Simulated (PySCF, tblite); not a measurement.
**CCl2OSi, a complex of two parts as drawn: infrared bands, interaction energy, NMR shifts, electronic excitations and K edges**

What infrared bands, interaction energy, NMR shifts, electronic excitations and K edges should one expect for `Cl[Si]Cl` with `[C-]#[O+]`?

Programs: tblite 0.8.0 and PySCF 2.14.0. All values are calculated, for the isolated system unless a continuum is named. Atoms count from 0, parts from 1.

## Step 1: The system as given

5 atoms, charge 0, multiplicity 1; geometry: rigid parts in contact. Parts: 1 = atoms 0–2, `Cl[Si]Cl`, charge 0; 2 = atoms 3–4, `[C-]#[O+]`, charge 0.

## Step 2: Search for minima with GFN2-xTB

The job: settings as JSON, then the geometry in Å.

```
{"job": {"kind": "dock", "xc": "GFN2-xTB", "basis": "xTB"}, "charge": 0, "multiplicity": 1, "parts": [{"atoms": "0-2", "charge": 0, "multiplicity": 1}, {"atoms": "3-4", "charge": 0, "multiplicity": 1}]}
Cl     1.251266    -0.773173     0.731724
Si    -0.612530    -0.607101    -0.110653
Cl    -0.638736     1.380274    -0.621071
C     -1.775090    -0.174678     2.761053
O     -2.419257    -0.604811     3.580163
```

With the program's defaults for keys left out, this is: GFN2-xTB search for minima from random contacts, gas phase.

Run with:

```console
> OMP_NUM_THREADS=1 python cluster_run.py task.json out
```

The driver reads the jobs from task.json and runs them one after another.

The log of the run:

```text
step      E/eV     max force
  0    -462.57108    0.072
  1    -462.57115    0.124
  2    -462.57142    0.086
  3    -462.57190    0.097
  4    -462.57237    0.138
  5    -462.57536    0.446
  6    -462.57281    2.575
  7    -462.58503    0.820
  8    -462.60090    0.997
  9    -462.57044    1.000
 10    -462.54565    1.995
 11    -462.57191    1.022
 12    -462.60411    1.510
 13    -462.57318    0.914
 14    -462.55489    1.424
 15    -462.57288    0.981
 16    -462.60193    1.646
 17    -462.57332    0.950
 18    -462.55785    1.153
 19    -462.57204    0.871
 20    -462.56070    0.761
 21    -462.55897    0.887
 22    -462.56026    0.755
 23    -462.56004    0.754
 24    -462.56351    1.129
 25    -462.56026    0.714
 26    -462.56016    0.681
 27    -462.56035    0.751
 28    -462.56351    1.345
 29    -462.56039    0.738
 30    -462.56041    0.709
 31    -462.56037    0.813
 32    -462.56034    0.783
 33    -462.56023    0.757
 34    -462.55907    0.775
 35    -462.56170    0.964
 36    -462.55863    0.814
 37    -462.54695    1.476
 38    -462.55790    0.880
 39    -462.55790    0.915
 40    -462.55785    0.922
 41    -462.55986    0.515
 42    -462.56034    0.133
 43    -462.56120    0.177
 44    -462.56146    0.089
 45    -462.56164    0.044
 46    -462.56172    0.032
 47    -462.56187    0.106
 48    -462.56193    0.147
 49    -462.56204    0.210
 50    -462.56213    0.224
 51    -462.56229    0.206
 52    -462.56255    0.165
 53    -462.56316    0.145
 54    -462.56361    0.628
 55    -462.56499    0.133
 56    -462.56620    0.125
 57    -462.55228    2.002
 58    -462.56696    0.082
 59    -462.56732    0.059
 60    -462.56788    0.389
 61    -462.56827    0.279
 62    -462.56863    0.300
 63    -462.56997    0.543
 64    -462.57152    0.233
 65    -462.57094    0.883
 66    -462.57406    0.102
 67    -462.57540    0.073
 68    -462.55799    2.041
 69    -462.57701    0.048
 70    -462.57834    0.071
 71    -462.57867    1.432
 72    -462.58235    0.132
 73    -462.58459    0.250
 74    -462.58492    1.402
 75    -462.58904    0.326
 76    -462.59132    0.327
 77    -462.59629    1.035
 78    -462.60085    0.470
 79    -462.60895    0.804
 80    -462.61416    1.691
 81    -462.63199    0.328
 82    -462.63916    1.351
 83    -462.64673    0.284
 84    -462.65487    0.348
 85    -462.64641    1.370
 86    -462.66099    0.161
 87    -462.66276    0.154
 88    -462.66145    0.572
 89    -462.66544    0.167
 90    -462.66674    0.130
 91    -462.67075    0.201
 92    -462.67142    0.116
 93    -462.67176    0.056
 94    -462.67206    0.097
 95    -462.67275    0.205
 96    -462.67376    0.277
 97    -462.67539    0.286
 98    -462.67789    0.243
 99    -462.68136    0.253
100    -462.68614    0.278
101    -462.69155    0.409
102    -462.68739    0.864
103    -462.70434    0.775
104    -462.70641    1.017
105    -462.75055    0.702
106    -462.78191    1.665
107    -462.83475    2.478
108    -462.90258    2.882
109    -462.82003    4.605
110    -463.02589    0.936
111    -462.80139    5.553
112    -463.05724    0.371
113    -463.06249    0.439
114    -463.07472    0.306
115    -463.07844    0.320
116    -463.08125    0.428
117    -463.08311    0.439
118    -463.08799    0.442
119    -463.09491    0.243
120    -463.09914    0.156
121    -463.10117    0.108
122    -463.10208    0.096
123    -463.10241    0.047
124    -463.10259    0.040
125    -463.10280    0.046
126    -463.10338    0.061
127    -463.10458    0.078
128    -463.10642    0.092
129    -463.10756    0.063
130    -463.10794    0.020
131    -463.10797    0.003

distinct minima (kcal/mol above the lowest): 0.00 10.07 10.44 10.64
binding energy -13.361 kcal/mol
```

The steps of the relaxation: (the energy doesn't fall at every step)

| step | energy from step 0 (eV) | largest force (eV/Å) |
| --- | --- | --- |
| 0 | 0.0000 | 0.0721 |
| 5 | -0.0043 | 0.4458 |
| 10 | 0.0254 | 1.9956 |
| 15 | -0.0018 | 0.9815 |
| 20 | 0.0104 | 0.7608 |
| 25 | 0.0108 | 0.7136 |
| 30 | 0.0107 | 0.7089 |
| 35 | 0.0094 | 0.9641 |
| 40 | 0.0132 | 0.9216 |
| 45 | 0.0094 | 0.0445 |
| 50 | 0.0089 | 0.2233 |
| 55 | 0.0061 | 0.1329 |
| 60 | 0.0032 | 0.3883 |
| 65 | 0.0001 | 0.8825 |
| 70 | -0.0073 | 0.0714 |
| 75 | -0.0180 | 0.3256 |
| 80 | -0.0431 | 1.6906 |
| 85 | -0.0753 | 1.3699 |
| 90 | -0.0957 | 0.1295 |
| 95 | -0.1017 | 0.2051 |
| 100 | -0.1151 | 0.2776 |
| 105 | -0.1795 | 0.7019 |
| 110 | -0.4548 | 0.9358 |
| 115 | -0.5074 | 0.3206 |
| 120 | -0.5281 | 0.1567 |
| 125 | -0.5317 | 0.0467 |
| 130 | -0.5369 | 0.0202 |
| 131 | -0.5369 | 0.0030 |

Distances of close pairs at the start and the end, largest changes first:

```csv
bond,before (Å),after (Å),change (Å)
Cl2–C3,3.892,1.826,-2.066
Si1–C3,3.128,1.938,-1.190
Si1–Cl2,2.052,3.025,+0.973
C3–O4,1.127,1.180,+0.053
Cl0–Si1,2.052,2.029,-0.023
```

Bonds of the start that broke: Si1–Cl2.

Bonds that formed: Si1–C3, Cl2–C3.

Contacts between the parts in the structure taken on (a selection, picked against the atoms' radii; other short pairs can be missing):

| atoms | distance (Å) | kind (by distance and angle) | angle (°) |
| --- | --- | --- | --- |
| Si1···C3 | 1.94 | bonding distance | – |
| Cl2···C3 | 1.83 | bonding distance | – |

Minima and a leading contact of each: 0.00 kcal/mol, Si1···C3 1.94 Å (bond); 10.07 kcal/mol, Cl2···C3 2.75 Å (inside the van der Waals sum); 10.44 kcal/mol, Cl0···C3 2.60 Å (inside the van der Waals sum); 10.64 kcal/mol, Cl2···C3 2.56 Å (inside the van der Waals sum).

## Step 3: Infrared spectrum: GFN2-xTB

The job: settings as JSON, then the geometry in Å.

```
{"job": {"kind": "ir", "xc": "GFN2-xTB", "basis": "xTB"}, "charge": 0, "multiplicity": 1, "parts": [{"atoms": "0-2", "charge": 0, "multiplicity": 1}, {"atoms": "3-4", "charge": 0, "multiplicity": 1}]}
Cl     1.275557    -1.056823     0.847421
Si    -0.703735    -1.393590     0.554213
Cl    -1.389205     1.552386     0.612015
C     -1.413197     0.044749     1.641865
O     -1.963768     0.073790     2.685703
```

Method: GFN2-xTB harmonic vibrations, gas phase.

The log of the run:

```text
mode    cm-1     km/mol
  1      44.2      0.21
  2      95.6      5.38
  3     113.2      0.78
  4     346.5      0.76
  5     425.8     14.29
  6     457.5    116.90
  7     492.4     60.88
  8     711.0     89.04
  9    1813.4    399.93
```

The strongest bands and the atoms that carry them:

```
cm⁻¹  km/mol                                  atoms
  96     5.4  Cl0 44 %, O4 24 %, Si1 18 %, Cl2 12 %
 426    14.3             C3 45 %, O4 25 %, Cl2 21 %
 458   116.9   Si1 34 %, C3 31 %, Cl2 16 %, O4 12 %
 492    60.9            Si1 50 %, Cl0 28 %, C3 19 %
 711    89.0                       C3 75 %, O4 14 %
1813   399.9                       C3 57 %, O4 42 %
```

Strongest bands of the parts alone (cm⁻¹, km/mol): part 1: 180 (5), 424 (113), 448 (32); part 2: 2223 (27).

On forming the cluster at 298.15 K and 1 atm (harmonic, kcal/mol): zero-point energy +1.75, all enthalpy terms beyond the electronic energy +1.18, −TΔS +9.78.

## Step 4: Counterpoise and decomposition: PBE0-D3(BJ)/def2-TZVPD

The job: settings as JSON, then the geometry in Å.

```
{"job": {"kind": "inter", "xc": "PBE0", "basis": "def2-TZVPD", "disp": "d3bj", "pairs": false}, "charge": 0, "multiplicity": 1, "parts": [{"atoms": "0-2", "charge": 0, "multiplicity": 1}, {"atoms": "3-4", "charge": 0, "multiplicity": 1}]}
Cl     1.275557    -1.056823     0.847421
Si    -0.703735    -1.393590     0.554213
Cl    -1.389205     1.552386     0.612015
C     -1.413197     0.044749     1.641865
O     -1.963768     0.073790     2.685703
```

Level: PBE0-D3(BJ)/def2-TZVPD interaction energy, counterpoise and uncorrected, gas phase.

The log of the run:

```text
part 1, own basis, geometry of the cluster
coarse grid: 4872 points
cycle   1  E = -1209.3711382682  dE =  5.144e-02  |g| = 5.165e-01  |ddm| = 1.181e+00
cycle   2  E = -1205.5655061330  dE =  3.806e+00  |g| = 2.740e+00  |ddm| = 2.670e+00
cycle   3  E = -1209.4688264433  dE = -3.903e+00  |g| = 2.996e-01  |ddm| = 2.320e+00
cycle   4  E = -1209.4787254547  dE = -9.899e-03  |g| = 2.133e-01  |ddm| = 3.895e-01
cycle   5  E = -1209.4931663915  dE = -1.444e-02  |g| = 5.108e-02  |ddm| = 1.676e-01
cycle   6  E = -1209.4943806455  dE = -1.214e-03  |g| = 8.723e-03  |ddm| = 6.036e-02
cycle   7  E = -1209.4943985276  dE = -1.788e-05  |g| = 3.713e-03  |ddm| = 1.152e-02
cycle   8  E = -1209.4944035060  dE = -4.978e-06  |g| = 7.995e-04  |ddm| = 3.248e-03
final grid: 35424 points
cycle   9  E = -1209.4956042851  dE = -9.763e-06  |g| = 4.285e-03  |ddm| = 1.176e-02
cycle  10  E = -1209.4955958603  dE =  8.425e-06  |g| = 6.158e-03  |ddm| = 8.399e-03
cycle  11  E = -1209.4956066858  dE = -1.083e-05  |g| = 1.518e-03  |ddm| = 7.060e-03
cycle  12  E = -1209.4956075920  dE = -9.061e-07  |g| = 1.966e-04  |ddm| = 1.607e-03
cycle  13  E = -1209.4956076026  dE = -1.064e-08  |g| = 4.805e-05  |ddm| = 2.096e-04
cycle  14  E = -1209.4956076032  dE = -5.828e-10  |g| = 1.293e-05  |ddm| = 4.570e-05
converged SCF energy = -1209.4956076032

part 2, own basis, geometry of the cluster
coarse grid: 2176 points
cycle   1  E = -113.1569633148  dE =  1.160e-01  |g| = 5.977e-01  |ddm| = 1.126e+00
cycle   2  E = -112.7292199503  dE =  4.277e-01  |g| = 1.627e+00  |ddm| = 8.830e-01
cycle   3  E = -113.2252388505  dE = -4.960e-01  |g| = 2.307e-02  |ddm| = 6.303e-01
cycle   4  E = -113.2253250408  dE = -8.619e-05  |g| = 9.680e-03  |ddm| = 2.931e-02
cycle   5  E = -113.2253446229  dE = -1.958e-05  |g| = 1.220e-03  |ddm| = 5.665e-03
cycle   6  E = -113.2253448689  dE = -2.460e-07  |g| = 2.761e-04  |ddm| = 5.776e-04
final grid: 22416 points
cycle   7  E = -113.2246236069  dE =  6.485e-06  |g| = 1.052e-02  |ddm| = 2.445e-02
cycle   8  E = -113.2245297822  dE =  9.382e-05  |g| = 2.505e-02  |ddm| = 1.359e-02
cycle   9  E = -113.2246429916  dE = -1.132e-04  |g| = 3.104e-04  |ddm| = 9.877e-03
cycle  10  E = -113.2246430079  dE = -1.639e-08  |g| = 5.681e-05  |ddm| = 1.334e-04
cycle  11  E = -113.2246430087  dE = -7.156e-10  |g| = 2.844e-06  |ddm| = 3.783e-05
converged SCF energy = -113.2246430087

part 1, own basis, relaxed alone
coarse grid: 4872 points
cycle   1  E = -1209.5376490501  dE =  2.078e-01  |g| = 3.365e-01  |ddm| = 1.385e+00
cycle   2  E = -1209.5052698574  dE =  3.238e-02  |g| = 4.901e-01  |ddm| = 7.724e-01
cycle   3  E = -1209.5713137075  dE = -6.604e-02  |g| = 3.463e-02  |ddm| = 4.112e-01
cycle   4  E = -1209.5715086661  dE = -1.950e-04  |g| = 1.302e-02  |ddm| = 2.761e-02
cycle   5  E = -1209.5715527063  dE = -4.404e-05  |g| = 2.095e-03  |ddm| = 1.268e-02
cycle   6  E = -1209.5715536398  dE = -9.334e-07  |g| = 6.520e-04  |ddm| = 2.183e-03
final grid: 35424 points
cycle   7  E = -1209.5729834382  dE = -1.113e-05  |g| = 3.623e-03  |ddm| = 1.245e-02
cycle   8  E = -1209.5729829151  dE =  5.231e-07  |g| = 3.314e-03  |ddm| = 4.906e-03
cycle   9  E = -1209.5729850534  dE = -2.138e-06  |g| = 6.016e-04  |ddm| = 3.023e-03
cycle  10  E = -1209.5729851637  dE = -1.103e-07  |g| = 9.135e-05  |ddm| = 5.252e-04
cycle  11  E = -1209.5729851657  dE = -2.049e-09  |g| = 1.404e-05  |ddm| = 7.953e-05
cycle  12  E = -1209.5729851658  dE = -5.230e-11  |g| = 4.567e-06  |ddm| = 1.223e-05
converged SCF energy = -1209.5729851658

part 2, own basis, relaxed alone
coarse grid: 2176 points
cycle   1  E = -113.1776875541  dE =  1.993e-01  |g| = 5.460e-01  |ddm| = 1.157e+00
cycle   2  E = -112.9271886214  dE =  2.505e-01  |g| = 1.296e+00  |ddm| = 7.411e-01
cycle   3  E = -113.2310673293  dE = -3.039e-01  |g| = 2.401e-02  |ddm| = 5.135e-01
cycle   4  E = -113.2311979074  dE = -1.306e-04  |g| = 9.111e-03  |ddm| = 2.772e-02
cycle   5  E = -113.2312165734  dE = -1.867e-05  |g| = 1.496e-03  |ddm| = 6.433e-03
cycle   6  E = -113.2312169482  dE = -3.748e-07  |g| = 1.820e-04  |ddm| = 6.500e-04
final grid: 22416 points
cycle   7  E = -113.2312157092  dE =  3.410e-06  |g| = 1.039e-02  |ddm| = 1.907e-02
cycle   8  E = -113.2311445845  dE =  7.112e-05  |g| = 2.256e-02  |ddm| = 1.263e-02
cycle   9  E = -113.2312341581  dE = -8.957e-05  |g| = 2.388e-04  |ddm| = 8.960e-03
cycle  10  E = -113.2312341689  dE = -1.075e-08  |g| = 1.390e-05  |ddm| = 1.184e-04
cycle  11  E = -113.2312341689  dE = -2.609e-11  |g| = 4.898e-06  |ddm| = 1.063e-05
converged SCF energy = -113.2312341689

cluster
final grid: 57840 points
cycle   1  E = -1322.5344770493  dE = -2.980e-01  |g| = 8.188e-01  |ddm| = 2.943e+00
cycle   2  E = -1322.2937808258  dE =  2.407e-01  |g| = 1.278e+00  |ddm| = 1.845e+00
cycle   3  E = -1322.7489266431  dE = -4.551e-01  |g| = 2.737e-01  |ddm| = 1.144e+00
cycle   4  E = -1322.7560168793  dE = -7.090e-03  |g| = 2.284e-01  |ddm| = 2.588e-01
cycle   5  E = -1322.7655722742  dE = -9.555e-03  |g| = 3.331e-02  |ddm| = 1.362e-01
cycle   6  E = -1322.7658287603  dE = -2.565e-04  |g| = 1.353e-02  |ddm| = 3.481e-02
cycle   7  E = -1322.7658846744  dE = -5.591e-05  |g| = 2.418e-03  |ddm| = 1.529e-02
cycle   8  E = -1322.7658866340  dE = -1.960e-06  |g| = 9.655e-04  |ddm| = 3.689e-03
cycle   9  E = -1322.7658869371  dE = -3.032e-07  |g| = 1.556e-04  |ddm| = 1.305e-03
cycle  10  E = -1322.7658869450  dE = -7.889e-09  |g| = 6.648e-05  |ddm| = 2.292e-04
cycle  11  E = -1322.7658869464  dE = -1.342e-09  |g| = 1.529e-05  |ddm| = 8.365e-05
cycle  12  E = -1322.7658869464  dE = -8.481e-11  |g| = 6.006e-06  |ddm| = 2.016e-05
converged SCF energy = -1322.7658869464

part 1 in the basis of the cluster
final grid: 57840 points
cycle   1  E = -1209.4962803560  dE = -6.819e-04  |g| = 2.489e-03  |ddm| = 5.504e-01
cycle   2  E = -1209.4962815234  dE = -1.167e-06  |g| = 1.461e-03  |ddm| = 2.283e-02
cycle   3  E = -1209.4962815764  dE = -5.305e-08  |g| = 1.308e-03  |ddm| = 2.813e-03
cycle   4  E = -1209.4962821353  dE = -5.588e-07  |g| = 3.771e-04  |ddm| = 1.603e-03
cycle   5  E = -1209.4962821868  dE = -5.157e-08  |g| = 6.794e-05  |ddm| = 4.640e-04
cycle   6  E = -1209.4962821879  dE = -1.055e-09  |g| = 2.246e-05  |ddm| = 7.194e-05
cycle   7  E = -1209.4962821880  dE = -1.432e-10  |g| = 5.594e-06  |ddm| = 2.501e-05
converged SCF energy = -1209.4962821880

part 2 in the basis of the cluster
final grid: 57840 points
cycle   1  E = -113.2247582653  dE = -1.123e-04  |g| = 5.970e-04  |ddm| = 1.755e-01
cycle   2  E = -113.2247583333  dE = -6.803e-08  |g| = 6.234e-05  |ddm| = 5.947e-03
cycle   3  E = -113.2247583315  dE =  1.880e-09  |g| = 1.218e-04  |ddm| = 2.865e-04
cycle   4  E = -113.2247583342  dE = -2.720e-09  |g| = 1.463e-05  |ddm| = 5.493e-05
cycle   5  E = -113.2247583342  dE = -3.530e-11  |g| = 2.406e-06  |ddm| = 1.111e-05
converged SCF energy = -113.2247583342

Interaction energy (kcal/mol)
  counterpoise      -29.782
  uncorrected       -30.282
  dispersion part    -1.641
  deformation        52.784
  binding            23.002

Decomposition of the uncorrected value (kcal/mol)
  electrostatic    -198.683
  Pauli             502.266
  orbital          -332.224
  dispersion         -1.641

Charge of each part in the cluster: 0.079 -0.079
```

It took 12 s on 1 thread of AMD EPYC 9R45, shared host; peak memory 0.6 GiB.

Contacts at this geometry (a selection, picked against the atoms' radii; other short pairs can be missing):

```
   atoms  distance (Å)  kind (by distance and angle)  angle (°)
Si1···C3          1.94              bonding distance          –
Cl2···C3          1.83              bonding distance          –
```

The decomposition goes in steps from the parts' own densities: electrostatics between them unchanged, then the rise on making their orbitals orthogonal (called Pauli here; it holds the exchange-correlation between the parts too, so it can be small or negative at long range), then orbital relaxation, then the dispersion term. Charges of the parts share the cluster's density out in proportion to the parts' own densities.

The SCF energies in the log hold no dispersion term; the tabulated energies do.

The parts:

```
part     SMILES  deformation (kcal/mol)  HOMO alone (eV)  charge in the cluster (e)
   1   Cl[Si]Cl                   48.65            -7.70                      0.079
   2  [C-]#[O+]                    4.14           -10.74                     -0.079
```

At this geometry Cl2 and C3 of different parts are bonded (1.83 Å), so this energy is mostly that of cutting a chemical bond between strained fragments, not an intermolecular interaction.

[end of part 1 of 4]
